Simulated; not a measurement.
# Si2C3: candidate structures

Aim: relax 2 candidate structures of Si2C3 by the same steps and rank them by energy.

Computed with an electronic-structure code (DFT PBE, scalar-relativistic, plane waves, PAW, unless a step's input says otherwise).

2 further runs of the same task are left out: 2 set aside as unsound or not needed.

### 1 The system as given

Symmetry: Pn-3m, No. 224, cubic system. Conventional cell: a = 4.938 Å, b = 4.938 Å, c = 4.938 Å, α = 90.00°, β = 90.00°, γ = 90.00°. Si (site symmetry -3m) is surrounded by 6 C at 2.14 Å. C (site symmetry -42m) is surrounded by 4 Si at 2.14 Å.

Structure file:

```cif
data_structure
_symmetry_space_group_name_H-M 'P 1'
_symmetry_Int_Tables_number 1
_cell_length_a 4.9384
_cell_length_b 4.9384
_cell_length_c 4.9384
_cell_angle_alpha 90.000
_cell_angle_beta 90.000
_cell_angle_gamma 90.000
_cell_volume 120.44
loop_
_atom_site_label
_atom_site_type_symbol
_atom_site_fract_x
_atom_site_fract_y
_atom_site_fract_z
_atom_site_occupancy
Si1 Si 0.25000 0.25000 0.25000 1
Si2 Si 0.25000 0.75000 0.75000 1
Si3 Si 0.75000 0.75000 0.25000 1
Si4 Si 0.75000 0.25000 0.75000 1
C1 C 0.00000 0.50000 0.50000 1
C2 C 0.00000 0.50000 0.00000 1
C3 C 0.50000 0.00000 0.50000 1
C4 C 0.00000 0.00000 0.50000 1
C5 C 0.50000 0.00000 0.00000 1
C6 C 0.50000 0.50000 0.00000 1
```

This is candidate A: Mg3P2 type (Pn-3m, No. 224).

### 2 Probe: one point at the start (candidate A)

The input, input.yaml:

```yaml
crystal:
  lattice:
    - [4.9384340988, 0.0, 0.0]
    - [0.0, 4.9384340988, 0.0]
    - [0.0, 0.0, 4.9384340988]
  atoms:
    - { symbol: Si, position: [0.25, 0.25, 0.25] }
    - { symbol: Si, position: [0.25, 0.75, 0.75] }
    - { symbol: Si, position: [0.75, 0.75, 0.25] }
    - { symbol: Si, position: [0.75, 0.25, 0.75] }
    - { symbol: C, position: [0.0, 0.5, 0.5] }
    - { symbol: C, position: [0.0, 0.5, 0.0] }
    - { symbol: C, position: [0.5, 0.0, 0.5] }
    - { symbol: C, position: [0.0, 0.0, 0.5] }
    - { symbol: C, position: [0.5, 0.0, 0.0] }
    - { symbol: C, position: [0.5, 0.5, 0.0] }
basis:
  ecutwfc: 420
kpoints:
  mp_grid: { grid: [4, 4, 4] }
hamiltonian:
  xc: pbe
scf:
  occupations: { method: gaussian, width: 0.1 }
  lower_state_search: "off"
output:
  forces: true
  stress: true
  eigenvalues: true
```

On the command line:

```bash
$ dft run input.yaml --threads 1 --pin off --max-ram 2560MiB --backend cpu --events-out ev --progress --plain --runs-dir out
```

What it wrote, shortened:

```text
Warning: RAYON_NUM_THREADS=1 ignored (pool sized by the plan → 1); use --threads N
[...]
Pseudopotentials: kind: paw
Pseudopotential: Si, paw, valence charge 4, recommended cutoff 420 eV (normal), Si.paw
Pseudopotential: C, paw, valence charge 4, recommended cutoff 420 eV (normal), C.paw
Functional definition: PBE
[...]
Crystal: 10 atoms, lattice volume = 120.439 Å³
Basis set: ecut = 420 eV, 2373 PW (Γ), exchange–correlation on 72×72×72 points (8 copies of the dense FFT grid, shifted against one another)
Bands: 30, of which v1, the nominal top of the filled ones, is band 20 counted from 1 (19 counted from 0)
Symmetry: 48 space group operations
Space group: Pn-3m (ITA 224), of the structure as read, at distance tolerance 4.9e-5 Å
[...]
Entropy (-TS):   -0.011320 eV (-1.132 meV/atom)
Fermi energy:    8.104891 eV
[...]
--- Forces (eV/Å), atoms counted from 1 ---
  atom   1  Si     0.00000000     0.00000000     0.00000000
  atom   2  Si     0.00000000     0.00000000    -0.00000000
  atom   3  Si    -0.00000000     0.00000000    -0.00000000
  atom   4  Si    -0.00000000     0.00000000     0.00000000
  atom   5  C      0.00000000     0.00000000     0.00000000
  atom   6  C      0.00000000     0.00000000     0.00000000
  atom   7  C      0.00000000    -0.00000000    -0.00000000
  atom   8  C      0.00000000     0.00000000     0.00000000
[...]
--- Stress (GPa, compression-positive) ---
      -25.651643       0.000000       0.000000
        0.000000     -25.651643       0.000000
        0.000000       0.000000     -25.651643
  P = ⅓ Tr σ = -25.6516 GPa (-256.516 kbar)
--- Band table (eV; the first three rows and the last of 10) ---
[...]
```

It took 3.4 s on 1 thread of Arm Neoverse V2, shared host; peak memory 0.33 GiB.

From the probe: pressure -25.7 GPa, largest force 0.00 eV/Å, gap on this mesh none (metal). Stress or forces are large, so a loose relaxation on a coarse mesh comes first.

### 3 Coarse relaxation (candidate A)

input.yaml, as its differences from that of step 2:

```diff
@@ -29 +29,6 @@
   eigenvalues: true
+relax:
+  adjacent_minimum: "off"
+  f_tol: 0.04
+  max_steps: 70
+  cell: { stress_tol: 0.4 }
```

On the command line:

```bash
$ dft run input.yaml --threads 1 --pin off --max-ram 2560MiB --backend cpu --events-out ev --progress --plain --runs-dir out
```

What it wrote:

```text
Warning: RAYON_NUM_THREADS=1 ignored (pool sized by the plan → 1); use --threads N
Engine: dft, aarch64-unknown-linux-gnu
[... 4 set-up lines as earlier in the session ...]
  parameter kappa = 0.804
  parameter beta = 0.06672455060314922
  exchange = pbe_x(kappa = kappa, mu = beta*pi^2/3)
  correlation = pbe_c(beta = beta)
Crystal: 10 atoms, lattice volume = 120.439 Å³
Basis set: ecut = 420 eV, 2373 PW (Γ), exchange–correlation on 72×72×72 points (8 copies of the dense FFT grid, shifted against one another)
Bands: 30, of which v1, the nominal top of the filled ones, is band 20 counted from 1 (19 counted from 0)
[... 2 set-up lines as earlier in the session ...]
k-points: 10 of 64
Non-local potential: Si, projectors of the file, l = 0: 2, l = 1: 2, l = 2: 2
Non-local potential: C, projectors of the file, l = 0: 2, l = 1: 2, l = 2: 1
PAW form: soft (Blöchl's): semilocal exchange-correlation on the pseudo side does not see the compensation charge
PAW one-centre angular grid: Si, 110 points (default); XC on 64 Gauss nodes
PAW one-centre angular grid: C, 110 points (default); XC on 64 Gauss nodes
Initial density: superposition of atomic densities (neutral atoms: chi_scale 0, normalization atom), corrected by the library's trained network
Initial wavefunctions: pseudopotential atomic-orbital guess
Functional: x = pbe(κ = 0.804, μ = 0.2195149727645171), c = pbe(β = 0.06672455060314922)
SCF iter   1: F=—  HF=-4033.960017 eV  |F-HF|=—  |Δ(HF+E_count)|=         —  Δρ=3.82e-3  dr2=8.78e-3  ethr=1.77e-3  ⟨swp⟩=5.9  Hψ=1455  notcnv=0  defer=1
preconditioner: auto → Kerker (q_TF=auto, 2.270 Å⁻¹)  [metal: Δε(μ)=0.061 eV  Ē_g=9.009 eV  σ=0.100 eV  W_gap=0.32  n_scr=26 (ndim 8)  ℏωp=21.4 eV  f_vac=0.000  D(μ)=2.29/eV (n_scr^D=18)]
SCF iter   2: F=—  HF=-4033.961723 eV  |F-HF|=—  |Δ(HF+E_count)|=   1.71e-3  Δρ=2.26e-3  dr2=3.38e-3  ethr=2.20e-5  ⟨swp⟩=2.0  Hψ=492  notcnv=0  defer=1
SCF iter   3: F=—  HF=-4033.962449 eV  |F-HF|=—  |Δ(HF+E_count)|=   7.25e-4  Δρ=2.40e-4  dr2=1.15e-4  ethr=8.44e-6  ⟨swp⟩=2.7  Hψ=452  notcnv=0  defer=1
SCF iter   4: F=—  HF=-4033.962452 eV  |F-HF|=—  |Δ(HF+E_count)|=   3.14e-6  Δρ=1.13e-4  dr2=2.38e-5  ethr=2.87e-7  ⟨swp⟩=2.6  Hψ=450  notcnv=0  defer=1
SCF iter   5: F=—  HF=-4033.962565 eV  |F-HF|=—  |Δ(HF+E_count)|=   1.13e-4  Δρ=3.36e-5  dr2=1.61e-6  ethr=5.96e-8  ⟨swp⟩=2.4  Hψ=452  notcnv=0  defer=1
SCF iter   6: F=-4033.962566 eV  HF=-4033.962566 eV  |F-HF|=2.62e-8  |Δ(HF+E_count)|=   8.46e-7  Δρ=5.56e-6  dr2=2.28e-8  ethr=2.50e-10  ⟨swp⟩=7.3  Hψ=1447  notcnv=0
SCF 1 converged in 6 iterations: F = -4033.962566 eV  dr2 = 2.28e-8
relax step   1: F+E_penalty+E_count = -4033.96256558 eV  Δ(F+E_penalty+E_count) = +0.000e0 eV  max|allowed force component| = 4.285e-17 eV/Å  Δτ_max = 0.0000 Å  P = -25.652 GPa  Ω = 120.439 Å³  (6 SCF iters, dr2 threshold 1.00e-7 eV, accepted)
Crystal: 10 atoms, lattice volume = 106.177 Å³
Basis set: ecut = 420 eV, 2103 PW (Γ), exchange–correlation on 72×72×72 points (8 copies of the dense FFT grid, shifted against one another)
Initial density: handed on by an earlier stage of this run
Initial wavefunctions: those handed on with the density
iter 1 solved again at ethr=1.15e-3 eV; its pass at ethr=3.10e-3 eV (dr2=4.60e-1 eV) is discarded
SCF iter   1: F=—  HF=-4035.939643 eV  |F-HF|=—  |Δ(HF+E_count)|=         —  Δρ=1.80e-2  dr2=4.60e-1  ethr=1.15e-3  ⟨swp⟩=1.1  Hψ=1658  notcnv=0
preconditioner: auto → Kerker (q_TF=auto, 2.319 Å⁻¹)  [metal: Δε(μ)=0.099 eV  Ē_g=9.868 eV  σ=0.100 eV  W_gap=0.45  n_scr=26 (ndim 8)  ℏωp=22.8 eV  f_vac=0.000  D(μ)=5.15/eV (n_scr^D=32)]
SCF iter   2: F=—  HF=-4035.838252 eV  |F-HF|=—  |Δ(HF+E_count)|=   1.01e-1  Δρ=8.73e-3  dr2=1.19e-1  ethr=1.15e-3  ⟨swp⟩=2.9  Hψ=506  notcnv=0
SCF iter   3: F=—  HF=-4035.807513 eV  |F-HF|=—  |Δ(HF+E_count)|=   3.07e-2  Δρ=1.91e-3  dr2=5.53e-3  ethr=2.98e-4  ⟨swp⟩=2.5  Hψ=549  notcnv=0
SCF iter   4: F=—  HF=-4035.808795 eV  |F-HF|=—  |Δ(HF+E_count)|=   1.28e-3  Δρ=3.76e-4  dr2=1.71e-4  ethr=1.38e-5  ⟨swp⟩=2.7  Hψ=540  notcnv=0
SCF iter   5: F=—  HF=-4035.808934 eV  |F-HF|=—  |Δ(HF+E_count)|=   1.39e-4  Δρ=6.49e-5  dr2=2.91e-6  ethr=4.28e-7  ⟨swp⟩=2.0  Hψ=497  notcnv=0
SCF iter   6: F=-4035.808940 eV  HF=-4035.808940 eV  |F-HF|=7.38e-8  |Δ(HF+E_count)|=   5.77e-6  Δρ=7.42e-6  dr2=5.66e-8  ethr=2.50e-9  ⟨swp⟩=7.1  Hψ=1456  notcnv=0
SCF 2 converged in 6 iterations: F = -4035.808940 eV  dr2 = 5.66e-8
relax step   2: F+E_penalty+E_count = -4035.80894007 eV  Δ(F+E_penalty+E_count) = -1.846e0 eV  max|allowed force component| = 5.223e-17 eV/Å  Δτ_max = 0.0000 Å  P = -13.938 GPa  Ω = 106.177 Å³  energy of the carried Pulay correction = +1.980e-2 eV  (6 SCF iters, dr2 threshold 1.00e-6 eV, accepted)
Crystal: 10 atoms, lattice volume = 93.109 Å³
Basis set: ecut = 420 eV, 1839 PW (Γ), exchange–correlation on 72×72×72 points (8 copies of the dense FFT grid, shifted against one another)
iter 1 solved again at ethr=1.41e-3 eV; its pass at ethr=3.10e-3 eV (dr2=5.64e-1 eV) is discarded
SCF iter   1: F=—  HF=-4036.349574 eV  |F-HF|=—  |Δ(HF+E_count)|=         —  Δρ=2.20e-2  dr2=5.62e-1  ethr=1.41e-3  ⟨swp⟩=1.1  Hψ=1656  notcnv=0
preconditioner: auto → Resta (q_TF=auto, 2.370 Å⁻¹)  ε∞=6.0  [insulator: Δε(μ)=0.141 eV  Ē_g=10.860 eV  σ=0.100 eV  W_gap=0.67  n_scr=18 (ndim 8)  ℏωp=24.3 eV  f_vac=0.000  D(μ)=3.21/eV (n_scr^D=26)  ε∞_Penn≈6.0]
SCF iter   2: F=—  HF=-4036.208425 eV  |F-HF|=—  |Δ(HF+E_count)|=   1.41e-1  Δρ=9.32e-3  dr2=1.08e-1  ethr=1.41e-3  ⟨swp⟩=3.0  Hψ=552  notcnv=0
SCF iter   3: F=—  HF=-4036.180000 eV  |F-HF|=—  |Δ(HF+E_count)|=   2.84e-2  Δρ=2.00e-3  dr2=4.28e-3  ethr=2.70e-4  ⟨swp⟩=2.4  Hψ=535  notcnv=0
SCF iter   4: F=—  HF=-4036.181205 eV  |F-HF|=—  |Δ(HF+E_count)|=   1.21e-3  Δρ=2.94e-4  dr2=6.95e-5  ethr=1.07e-5  ⟨swp⟩=2.8  Hψ=561  notcnv=0
SCF iter   5: F=—  HF=-4036.181239 eV  |F-HF|=—  |Δ(HF+E_count)|=   3.43e-5  Δρ=4.80e-5  dr2=1.56e-6  ethr=1.74e-7  ⟨swp⟩=2.0  Hψ=486  notcnv=0
SCF iter   6: F=-4036.181243 eV  HF=-4036.181242 eV  |F-HF|=3.65e-8  |Δ(HF+E_count)|=   3.05e-6  Δρ=5.79e-6  dr2=3.15e-8  ethr=2.50e-9  ⟨swp⟩=7.0  Hψ=1443  notcnv=0
SCF 3 converged in 6 iterations: F = -4036.181243 eV  dr2 = 3.15e-8
relax step   3: F+E_penalty+E_count = -4036.18124251 eV  Δ(F+E_penalty+E_count) = -3.723e-1 eV  max|allowed force component| = 2.602e-17 eV/Å  Δτ_max = 0.0000 Å  P = +8.073 GPa  Ω = 93.109 Å³  energy of the carried Pulay correction = +4.028e-2 eV  (6 SCF iters, dr2 threshold 1.00e-6 eV, accepted)
Crystal: 10 atoms, lattice volume = 97.511 Å³
Basis set: ecut = 420 eV, 1935 PW (Γ), exchange–correlation on 72×72×72 points (8 copies of the dense FFT grid, shifted against one another)
iter 1 solved again at ethr=2.05e-4 eV; its pass at ethr=3.10e-3 eV (dr2=8.19e-2 eV) is discarded
SCF iter   1: F=—  HF=-4036.283946 eV  |F-HF|=—  |Δ(HF+E_count)|=         —  Δρ=8.18e-3  dr2=8.34e-2  ethr=2.05e-4  ⟨swp⟩=1.3  Hψ=1525  notcnv=0
preconditioner: auto → Kerker (q_TF=auto, 2.352 Å⁻¹)  [metal: Δε(μ)=0.047 eV  Ē_g=10.463 eV  σ=0.100 eV  W_gap=0.25  n_scr=18 (ndim 8)  ℏωp=23.8 eV  f_vac=0.000  D(μ)=5.52/eV (n_scr^D=56)]
SCF iter   2: F=—  HF=-4036.263683 eV  |F-HF|=—  |Δ(HF+E_count)|=   2.03e-2  Δρ=3.49e-3  dr2=1.70e-2  ethr=2.05e-4  ⟨swp⟩=2.2  Hψ=473  notcnv=0
SCF iter   3: F=—  HF=-4036.259876 eV  |F-HF|=—  |Δ(HF+E_count)|=   3.81e-3  Δρ=9.94e-4  dr2=1.23e-3  ethr=4.25e-5  ⟨swp⟩=2.7  Hψ=514  notcnv=0
SCF iter   4: F=—  HF=-4036.260247 eV  |F-HF|=—  |Δ(HF+E_count)|=   3.71e-4  Δρ=1.76e-4  dr2=3.25e-5  ethr=3.07e-6  ⟨swp⟩=2.8  Hψ=524  notcnv=0
SCF iter   5: F=—  HF=-4036.260210 eV  |F-HF|=—  |Δ(HF+E_count)|=   3.70e-5  Δρ=3.28e-5  dr2=7.14e-7  ethr=2.50e-9  ⟨swp⟩=5.1  Hψ=1619  notcnv=0
SCF iter   6: F=-4036.260211 eV  HF=-4036.260211 eV  |F-HF|=2.12e-8  |Δ(HF+E_count)|=   1.14e-6  Δρ=3.69e-6  dr2=1.31e-8  ethr=1.78e-9  ⟨swp⟩=2.0  Hψ=1042  notcnv=0
SCF 4 converged in 6 iterations: F = -4036.260211 eV  dr2 = 1.31e-8
relax step   4: F+E_penalty+E_count = -4036.26021127 eV  Δ(F+E_penalty+E_count) = -7.897e-2 eV  max|allowed force component| = 6.245e-17 eV/Å  Δτ_max = 0.0000 Å  P = -1.337 GPa  Ω = 97.511 Å³  energy of the carried Pulay correction = +3.311e-2 eV  (6 SCF iters, dr2 threshold 1.00e-6 eV, accepted)
Crystal: 10 atoms, lattice volume = 96.808 Å³
Basis set: ecut = 420 eV, 1863 PW (Γ), exchange–correlation on 72×72×72 points (8 copies of the dense FFT grid, shifted against one another)
iter 1 solved again at ethr=5.08e-6 eV; its pass at ethr=3.10e-3 eV (dr2=2.03e-3 eV) is discarded
SCF iter   1: F=—  HF=-4036.264983 eV  |F-HF|=—  |Δ(HF+E_count)|=         —  Δρ=1.25e-3  dr2=1.95e-3  ethr=5.08e-6  ⟨swp⟩=1.8  Hψ=1220  notcnv=0
preconditioner: auto → Kerker (q_TF=auto, 2.355 Å⁻¹)  [metal: Δε(μ)=0.077 eV  Ē_g=10.529 eV  σ=0.100 eV  W_gap=0.39  n_scr=18 (ndim 8)  ℏωp=23.9 eV  f_vac=0.000  D(μ)=5.21/eV (n_scr^D=56)]
SCF iter   2: F=—  HF=-4036.264499 eV  |F-HF|=—  |Δ(HF+E_count)|=   4.83e-4  Δρ=5.37e-4  dr2=3.98e-4  ethr=4.88e-6  ⟨swp⟩=2.2  Hψ=471  notcnv=0
SCF iter   3: F=—  HF=-4036.264322 eV  |F-HF|=—  |Δ(HF+E_count)|=   1.77e-4  Δρ=1.50e-4  dr2=2.69e-5  ethr=9.94e-7  ⟨swp⟩=2.7  Hψ=524  notcnv=0
SCF iter   4: F=-4036.264329 eV  HF=-4036.264329 eV  |F-HF|=7.03e-7  |Δ(HF+E_count)|=   6.95e-6  Δρ=2.65e-5  dr2=7.47e-7  ethr=2.50e-9  ⟨swp⟩=4.6  Hψ=1564  notcnv=0
SCF 5 converged in 4 iterations: F = -4036.264329 eV  dr2 = 7.47e-7
relax step   5: F+E_penalty+E_count = -4036.26432944 eV  Δ(F+E_penalty+E_count) = -4.118e-3 eV  max|allowed force component| = 2.475e-17 eV/Å  Δτ_max = 0.0000 Å  P = -0.016 GPa  Ω = 96.808 Å³  energy of the carried Pulay correction = +3.423e-2 eV  (4 SCF iters, dr2 threshold 1.00e-6 eV, accepted)
Basis set: ecut = 420 eV, 1863 PW (Γ), exchange–correlation on 64×64×64 points (8 copies of the dense FFT grid, shifted against one another)
Initial wavefunctions: pseudopotential atomic-orbital guess (no wavefunctions were taken with the density)
iter 1 solved again at ethr=8.82e-8 eV; its pass at ethr=3.10e-3 eV (dr2=3.53e-5 eV) is discarded
SCF iter   1: F=—  HF=-4036.248946 eV  |F-HF|=—  |Δ(HF+E_count)|=         —  Δρ=4.70e-4  dr2=2.97e-5  ethr=8.82e-8  ⟨swp⟩=3.3  Hψ=2301  notcnv=0
preconditioner: auto → Kerker (q_TF=auto, 2.355 Å⁻¹)  [metal: Δε(μ)=0.077 eV  Ē_g=10.528 eV  σ=0.100 eV  W_gap=0.39  n_scr=18 (ndim 8)  ℏωp=23.9 eV  f_vac=0.000  D(μ)=5.20/eV (n_scr^D=56)]
SCF iter   2: F=—  HF=-4036.249209 eV  |F-HF|=—  |Δ(HF+E_count)|=   2.63e-4  Δρ=2.49e-4  dr2=7.30e-6  ethr=7.41e-8  ⟨swp⟩=2.0  Hψ=505  notcnv=0
SCF iter   3: F=—  HF=-4036.249246 eV  |F-HF|=—  |Δ(HF+E_count)|=   3.71e-5  Δρ=2.39e-5  dr2=1.46e-7  ethr=1.82e-8  ⟨swp⟩=2.0  Hψ=504  notcnv=0
SCF iter   4: F=—  HF=-4036.249241 eV  |F-HF|=—  |Δ(HF+E_count)|=   5.00e-6  Δρ=3.43e-6  dr2=1.51e-8  ethr=3.65e-10  ⟨swp⟩=2.9  Hψ=565  notcnv=0
SCF iter   5: F=-4036.249241 eV  HF=-4036.249241 eV  |F-HF|=1.81e-10  |Δ(HF+E_count)|=   1.44e-8  Δρ=5.68e-7  dr2=2.21e-10  ethr=1.60e-11  ⟨swp⟩=5.1  Hψ=1079  notcnv=0
SCF 6 converged in 5 iterations: F = -4036.249241 eV  dr2 = 2.21e-10
relax step   6: F+E_penalty+E_count = -4036.24924080 eV  Δ(F+E_penalty+E_count) = +1.509e-2 eV  max|allowed force component| = 2.128e-17 eV/Å  Δτ_max = 0.0000 Å  P = -0.230 GPa  Ω = 96.808 Å³  stress off target by 2.30e-1 GPa  SCF on the basis re-selected at this cell (its energy is not comparable with the rows above)  (5 SCF iters)
basis re-selected at this cell: Δ(F+E_penalty+E_count) = +1.509e-2 eV, ΔP = -0.215 GPa vs the last step (what re-selecting the basis moved, of the pressure what is left beyond the Pulay correction that the steps carried, after the strain that the cell walked since its last selection, with what the two solves' SCF thresholds leave and, on support functions, any second-order correction that the steps lacked; it is no measure of the basis error at this ecutwfc). The dense FFT grid was sized anew with the basis: this SCF ran on 32×32×32 points, the steps before it on 36×36×36, so part of this shift can come from that change (see relax.cell in the input reference). This SCF's stress stands 2.30e-1 GPa from its target on what of the cell is left free (relax.cell.stress_tol is 4.00e-1 GPa) and its largest allowed force component is 2.13e-17 eV/Å (relax.f_tol is 4.00e-2 eV/Å): within both
SCF converged after 5 iterations
Free energy (F): -4036.249241 eV
Harris-Foulkes:  -4036.249241 eV  (|F-HF|=1.81e-10)
Internal energy: -4036.223240 eV  (E = F + TS)
E sigma→0 (E₀):  -4036.236240 eV
Entropy (-TS):   -0.026001 eV (-2.600 meV/atom)
Fermi energy:    11.327153 eV
--- Per-component energies (eV) ---
  E_band       = 141.210366
  E_kinetic    = 700.806813
  E_local      = -551.984478  (includes V_loc(G=0)·N_el)
  E_nonlocal   = 260.178623
  E_hartree    = 163.460534
  E_xc         = -513.261893
  E_vxc        = -550.572023  (∫ρ·V_xc dr)
  E_paw        = -2641.815741  (= ΣΔE_a)
  E_vpaw       = -44.139694  (= ΣTr[D̂ρ^β])
  E_aug_tail   = 0.000062  (compensation charges beyond the density's cutoff)
  E_ewald      = -1453.607160
  E_smearing   = -0.026001  (= −TS)
  E_closure    = -0.000000  (closes the sum)
  Σ components = -4036.249241   (vs F -4036.249241, Δ=0.00e0)
--- Forces (eV/Å), atoms counted from 1 ---
  atom   1  Si    -0.00000000    -0.00000000    -0.00000000
  atom   2  Si    -0.00000000    -0.00000000     0.00000000
  atom   3  Si    -0.00000000     0.00000000     0.00000000
  atom   4  Si     0.00000000     0.00000000    -0.00000000
  atom   5  C     -0.00000000     0.00000000    -0.00000000
  atom   6  C     -0.00000000     0.00000000     0.00000000
  atom   7  C      0.00000000    -0.00000000    -0.00000000
  atom   8  C      0.00000000     0.00000000    -0.00000000
  atom   9  C      0.00000000    -0.00000000     0.00000000
  atom  10  C     -0.00000000    -0.00000000     0.00000000
  max |Σ_I F_I| component: 2.31e-18 eV/Å
--- Stress (GPa, compression-positive) ---
       -0.230446       0.000000       0.000000
        0.000000      -0.230446       0.000000
        0.000000       0.000000      -0.230446
  P = ⅓ Tr σ = -0.2304 GPa (-2.304 kbar)
--- Band table (eV; the first three rows and the last of 10) ---
  k-point 0: bands = ["-6.7432", "-2.7763", "-2.7763", "0.4053", "0.4053", "0.4053", "1.6762", "1.9889", "1.9889", "3.4807", "3.4807", "3.4807", "6.1755", "6.1755", "6.1755", "8.4558", "8.4558", "8.4558", "11.2330", "12.4009", "12.4009", "12.4009", "12.5374", "12.5711", "12.5711", "12.5711", "14.0808", "14.0808", "14.0808", "16.7440"]
  k-point 1: bands = ["-6.3889", "-3.8317", "-2.4328", "0.2612", "0.5153", "0.6322", "0.6322", "1.7458", "3.2419", "3.2419", "3.3909", "5.7964", "5.9171", "5.9515", "5.9515", "7.7712", "7.7712", "7.7962", "10.8183", "12.4209", "12.4827", "12.6718", "12.9237", "12.9237", "13.8269", "13.9809", "13.9809", "14.0221", "14.0221", "15.6046"]
  k-point 2: bands = ["-5.3590", "-5.3590", "-1.4085", "-1.4085", "0.9423", "0.9423", "1.1029", "1.1029", "2.8433", "2.8433", "5.6190", "5.6190", "6.0994", "6.0994", "6.9619", "6.9619", "7.9162", "7.9162", "9.1300", "9.1300", "13.6231", "13.6231", "13.6371", "13.6371", "13.6924", "13.6924", "14.8634", "14.8634", "16.6008", "16.6008"]
  k-point 9: bands = ["-3.3803", "-3.3803", "-3.3803", "-2.6018", "-2.6018", "-2.6018", "0.3615", "2.4878", "6.9930", "6.9930", "6.9930", "7.4074", "7.4074", "8.2965", "8.2965", "8.2965", "8.4894", "8.4894", "8.4894", "8.8150", "8.8150", "9.4688", "9.4688", "9.4688", "14.5802", "14.5802", "14.5802", "15.1528", "15.1528", "15.1528"]
--- Relaxed structure (5 steps of the walk, 5 accepted, 1 SCFs on fresh bases) ---
  F+E_penalty+E_count = -4036.24924080 eV   max|allowed force component| = 2.128e-17 eV/Å   (the final SCF, on the basis selected at the relaxed cell)
  cell:  # Å, volume = 96.8075 Å³
    - [4.59165951383598, 1.0592614694129797e-33, 1.0592614694129797e-33]
    - [-4.333342374871281e-33, 4.591659513835981, 0.0]
    - [5.456801509097167e-34, 0.0, 4.591659513835981]
  atoms:
    - { symbol: Si, position: [0.25, 0.25, 0.25] }
    - { symbol: Si, position: [0.25, 0.75, 0.75] }
    - { symbol: Si, position: [0.7500000000000001, 0.75, 0.25] }
    - { symbol: Si, position: [0.7500000000000001, 0.25, 0.75] }
    - { symbol: C, position: [-1.3239136668275572e-35, 0.5, 0.5] }
    - { symbol: C, position: [5.729376652239687e-37, 0.5, 1.1490268446514678e-34] }
    - { symbol: C, position: [0.5, 1.6640502790764012e-35, 0.5] }
    - { symbol: C, position: [-1.391593465807765e-35, 7.703278222028994e-36, 0.5] }
    - { symbol: C, position: [0.5, -1.2608595797823312e-35, -1.4346435306737475e-34] }
    - { symbol: C, position: [0.5, 0.5, -7.78103461476123e-36] }
```

Run time: 15 s. Hardware: 1 thread of Arm Neoverse V2, shared host; peak memory 0.35 GiB.

Relaxation path:

```
step  energy from step 1 (eV/cell)  largest force component (eV/Å)  pressure (GPa)  volume (Å³)
   1                        0.0000                          0.0000          -25.65       120.44
   2                       -1.8464                          0.0000          -13.94       106.18
   3                       -2.2187                          0.0000            8.07        93.11
   4                       -2.2976                          0.0000           -1.34        97.51
   5                       -2.3018                          0.0000           -0.02        96.81
   6                       -2.2867                          0.0000           -0.23        96.81
```

Step 1 is the start. Step 6 repeats the geometry before it on a plane-wave basis chosen anew for that cell, so its energy need not be comparable with the rows above.

|  | before | after | change |
| --- | --- | --- | --- |
| a (Å) | 4.938 | 4.592 | -7.0 % |
| b (Å) | 4.938 | 4.592 | -7.0 % |
| c (Å) | 4.938 | 4.592 | -7.0 % |
| volume (Å³/atom) | 12.04 | 9.68 | -19.6 % |
| shortest distance (Å) | 2.138 | 1.988 | -7.0 % |
| space group (0.01 Å) | Pn-3m | Pn-3m | same |

The run keeps the 48 symmetry operations of the start, so it could not have lowered the symmetry.

(Continued in part 2 of 4.)
